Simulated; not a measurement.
Working through energies of removing a hydrogen of CH₆B₂Si, SMILES CB1B[SiH2]1

With the program through its Python package.

Interactive session:
```pycon
>>> import dft as az
>>> def energy(molecule, charge=0, unpaired=0):
...     calc = molecule.calculation().basis(gaussian='6-31G*').functional('r2SCAN')
...     if charge:
...         calc = calc.charge(charge)
...     if unpaired:
...         calc = calc.spin('collinear', total=unpaired)
...     return calc.run(threads=1).report['free_energy_ev']
...
>>> GEOMETRY = '''
... C    -1.07090    0.79510   -1.05680
... B    -0.16090   -0.01870   -0.14740
... B     0.38460   -1.60880    0.39240
... Si    1.26420   -0.06950    1.13890
... H    -0.93230    1.91260   -0.91130
... H    -0.92200    0.61370   -2.13420
... H    -2.14750    0.60260   -0.81960
... H     0.39260   -2.77110    0.34140
... H     0.74160    0.25610    2.54670
... H     2.53370    0.23680    0.65290
... '''
>>> def without(molecule, index):
...     rest = az.Crystal.molecule()
...     for i, site in enumerate(molecule.cartesian_sites):
...         if i != index:
...             rest = rest.atom(site.symbol, site.position_ang)
...     return rest
...
>>> geometry = az.Crystal.molecule()
>>> for line in GEOMETRY.strip().splitlines():
...     symbol, *xyz = line.split()
...     geometry = geometry.atom(symbol, [float(v) for v in xyz])
...
>>> whole = energy(geometry, 0)
>>> hydrogen = energy(az.Crystal.molecule().atom('H', (0, 0, 0)), 0, 1)
>>> print(f'E(molecule) = {whole:.5f} eV, E(H) = {hydrogen:.5f} eV')
E(molecule) = -10357.66516 eV, E(H) = -13.55744 eV
>>> for index in [6, 7, 9]:
...     radical = energy(without(geometry, index), 0, 1)
...     print(f'H{index}: homolysis {96.485332 * (radical + hydrogen - whole):.1f} kJ/mol')
...
H6: homolysis 367.5 kJ/mol
H7: homolysis 353.4 kJ/mol
H9: homolysis 201.8 kJ/mol
```

Notes:
- Total energies depend on the basis set; only differences at equal settings carry meaning.
- The geometry is a force-field or estimated start, not a minimum of this method, and the basis set is short of its limit. All parts are taken at fixed geometry, without zero-point energy.
- The expectation value of S² is noticeably off S(S+1) in at least one run, so that state is spin-contaminated.
- Timing: 76 s on 1 thread of Arm Neoverse V2, on a shared host, peak memory 0.27 GiB.
